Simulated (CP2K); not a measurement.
**CH3BClFO (SMILES OC(F)BCl): PM6**

What is the vertical singlet–triplet gap of CH3BClFO at PM6? 

The calculation is run with CP2K 2026.2.

5 further runs of the same task are left out: 5 set aside as unsound or not needed.

**1. The system as given**

CH3BClFO has 8 atoms, charge 0, and is taken as a singlet. SMILES: `OC(F)BCl`. The shape is that of a PBE0-D4/def2-TZVP optimisation. This is one conformer, not always the lowest.

Bond lengths: O1–C2 1.377 Å, C2–F3 1.399 Å, C2–B4 1.589 Å, B4–Cl5 1.732 Å, O1–H6 0.962 Å, C2–H7 1.097 Å, B4–H8 1.189 Å. Angles: O1–C2–F3 110.4°, O1–C2–B4 107.3°, F3–C2–B4 107.0°, C2–B4–Cl5 119.9°, O1–C2–H7 112.0°, F3–C2–H7 105.2°, B4–C2–H7 114.8°, C2–O1–H6 109.9°, C2–B4–H8 120.8°, Cl5–B4–H8 119.3°.

**2. A single-point energy at PM6**

The input, mol.inp:

```
&GLOBAL
  PROJECT_NAME mol
  RUN_TYPE ENERGY
  PRINT_LEVEL MEDIUM
&END GLOBAL

&FORCE_EVAL
  METHOD QUICKSTEP
  &DFT
    &QS
      METHOD PM6
      EPS_DEFAULT 1.0E-10
      &SE
        &COULOMB
          CUTOFF [angstrom] 50
          RC_RANGE [angstrom] 0
        &END COULOMB
        &EXCHANGE
          CUTOFF [angstrom] 50
          RC_RANGE [angstrom] 0
        &END EXCHANGE
      &END SE
    &END QS
    &POISSON
      PERIODIC NONE
      POISSON_SOLVER ANALYTIC
    &END POISSON
    &SCF
      SCF_GUESS ATOMIC
      EPS_SCF 1.0E-06
      MAX_SCF 150
      ADDED_MOS 8
      &DIAGONALIZATION
        ALGORITHM STANDARD
      &END DIAGONALIZATION
      &MIXING
        METHOD DIRECT_P_MIXING
        ALPHA 0.4
      &END MIXING
    &END SCF
    &PRINT
      &MOMENTS
        PERIODIC F
        REFERENCE COM
        MAX_MOMENT 1
      &END MOMENTS
      &MO ON
        ENERGIES T
        OCCUPATION_NUMBERS T
        NDIGITS 6
        &EACH
          QS_SCF 0
        &END EACH
        ADD_LAST NUMERIC
      &END MO
      &HIRSHFELD OFF
      &END HIRSHFELD
    &END PRINT
  &END DFT
  # structure
  &SUBSYS
    &CELL
      ABC 12.8 12.2 14.1
      PERIODIC NONE
    &END CELL
    &COORD
      O     -0.045500     0.346900     1.395700
      C      0.458900     0.058800     0.147300
      F      1.315100    -1.045400     0.209200
      B     -0.767200    -0.356700    -0.774700
      Cl    -1.105700     0.541100    -2.217200
      H      0.620500     0.802400     1.920200
      H      1.073200     0.877500    -0.246600
      H     -1.457200    -1.281600    -0.489900
    &END COORD
    &TOPOLOGY
      &CENTER_COORDINATES
      &END CENTER_COORDINATES
    &END TOPOLOGY
  &END SUBSYS
&END FORCE_EVAL
```

Started as:

```sh
$ OMP_NUM_THREADS=1 cp2k.psmp -i mol.inp > mol.out 2>&1
```

The program printed:

```text
CP2K| version string:                                       CP2K version 2026.2
[...]
 GLOBAL| Method name                                                        CP2K
[...]
 GLOBAL| Run type                                                         ENERGY
[...]
                             - Atoms:                                          8
[...]
                             - Spherical basis functions:                     28
[...]
 Number of electrons:                                                         30
[...]
     1 P_Mix/Diag. 0.40E+00    0.0     0.70209991       -40.3139507808 -4.03E+01
[...]
    17 DIIS/Diag.  0.16E-06    0.0     0.00000050       -45.4442707360 -1.11E-11
  *** SCF run converged in    17 steps ***
  Core-core repulsion energy [eV]:                           2035.10772493496393
  Core Hamiltonian energy [eV]:                             -2031.21008231376982
  Two-electron integral energy [eV]:                        -2480.99827539953321
  Electronic energy [eV]:                                   -3271.70922001353620
  Total energy [eV]:                                        -1236.60149507857250
  Atomic reference energy [eV]:                              1231.40538043185779
  Heat of formation [kcal/mol]:                              -119.82525984433130
[...]
 SE_DIPOLE| Moment [Debye]         -0.43093850      -1.39799524       0.02700220
 SE_DIPOLE| Derivative [a.u.]       0.00000000       0.00000000       0.00000000
 ENERGY| Total FORCE_EVAL ( QS ) energy [hartree]            -45.444270736000313
[...]
```

Run time: 1.4 s. Hardware: 1 thread of Intel Xeon Platinum 8175M at 2.50GHz (Skylake/Cascade Lake), shared host; peak memory 0.19 GiB.

**3. The triplet at the same level**

The input, molecule.inp:

```
&GLOBAL
 PROJECT molecule
 RUN_TYPE ENERGY
 PRINT_LEVEL MEDIUM
&END GLOBAL

&FORCE_EVAL
 METHOD QS
 &DFT
  MULTIPLICITY 3
  SPIN_POLARIZED T
  ! Quickstep
  &QS
   METHOD PM6
   EPS_DEFAULT 1.0E-10
   &SE
    &COULOMB
     CUTOFF [angstrom] 50
     RC_RANGE [angstrom] 0
    &END COULOMB
    &EXCHANGE
     CUTOFF [angstrom] 50
     RC_RANGE [angstrom] 0
    &END EXCHANGE
   &END SE
  &END QS
  ! no periodic images
  &POISSON
   PERIODIC NONE
   POISSON_SOLVER ANALYTIC
  &END POISSON
  &SCF
   SCF_GUESS ATOMIC
   EPS_SCF 1.0E-06
   MAX_SCF 150
   ADDED_MOS 8
   &DIAGONALIZATION
    ALGORITHM STANDARD
   &END DIAGONALIZATION
   &MIXING
    METHOD DIRECT_P_MIXING
    ALPHA 0.4
   &END MIXING
  &END SCF
  &PRINT
   &MOMENTS
    PERIODIC F
    REFERENCE COM
    MAX_MOMENT 1
   &END MOMENTS
   &MO ON
    ENERGIES T
    OCCUPATION_NUMBERS T
    NDIGITS 6
    &EACH
     QS_SCF 0
    &END EACH
    ADD_LAST NUMERIC
   &END MO
   &HIRSHFELD OFF
   &END HIRSHFELD
  &END PRINT
 &END DFT
 ! structure
 &SUBSYS
  ! box in angstrom
  &CELL
   ABC 12.8 12.2 14.1
   PERIODIC NONE
  &END CELL
  &COORD
   O     -0.045500     0.346900     1.395700
   C      0.458900     0.058800     0.147300
   F      1.315100    -1.045400     0.209200
   B     -0.767200    -0.356700    -0.774700
   Cl    -1.105700     0.541100    -2.217200
   H      0.620500     0.802400     1.920200
   H      1.073200     0.877500    -0.246600
   H     -1.457200    -1.281600    -0.489900
  &END COORD
  &TOPOLOGY
   &CENTER_COORDINATES
   &END CENTER_COORDINATES
  &END TOPOLOGY
 &END SUBSYS
&END FORCE_EVAL
```

Started as:

```sh
$ OMP_NUM_THREADS=1 cp2k.psmp molecule.inp > molecule.out
```

The program printed:

```text
CP2K| version string:                                       CP2K version 2026.2
[...]
 GLOBAL| Method name                                                        CP2K
[...]
 GLOBAL| Run type                                                         ENERGY
[...]
                             - Atoms:                                          8
[...]
                             - Spherical basis functions:                     28
[...]
 Number of electrons:                                                         16
[...]
     1 P_Mix/Diag. 0.40E+00    0.0     0.38931137       -40.3139507808 -4.03E+01
[...]
    54 DIIS/Diag.  0.13E-06    0.0     0.00000022       -45.3017707741  2.44E-12
  *** SCF run converged in    54 steps ***
  Core-core repulsion energy [eV]:                           2035.10772493496393
  Core Hamiltonian energy [eV]:                             -2014.34166624092450
  Two-electron integral energy [eV]:                        -2506.97986521715393
  Electronic energy [eV]:                                   -3267.83159884950101
  Total energy [eV]:                                        -1232.72387391453731
  Atomic reference energy [eV]:                              1231.40538043185779
  Heat of formation [kcal/mol]:                               -30.40518443237648
[...]
 SE_DIPOLE| Moment [Debye]         -0.47700925      -1.88977213       1.94085639
 SE_DIPOLE| Derivative [a.u.]       0.00000000       0.00000000       0.00000000
 ENERGY| Total FORCE_EVAL ( QS ) energy [hartree]            -45.301770774055122
[...]
```

Run time: 1.7 s. Hardware: 1 thread of Intel Xeon Platinum 8175M at 2.50GHz (Skylake/Cascade Lake), shared host; peak memory 0.19 GiB.

**4. Summary of results**

At PM6:

```
                                        quantity            value
                           singlet: total energy     -45.44427 Eh
                          singlet: dipole moment           1.46 D
                            singlet: HOMO energy        -10.91 eV
                            singlet: LUMO energy         -0.84 eV
                          singlet: HOMO–LUMO gap         10.07 eV
                      singlet: heat of formation  -119.8 kcal/mol
                           triplet: total energy     -45.30177 Eh
                          triplet: dipole moment           2.75 D
     triplet: HOMO energy (highest over α and β)         -7.18 eV
      triplet: LUMO energy (lowest over α and β)         -4.27 eV
                      triplet: heat of formation   -30.4 kcal/mol
vertical energy of the triplet above the singlet         3.878 eV
```

At this shape the triplet lies 3.88 eV (89 kcal/mol) above the singlet.
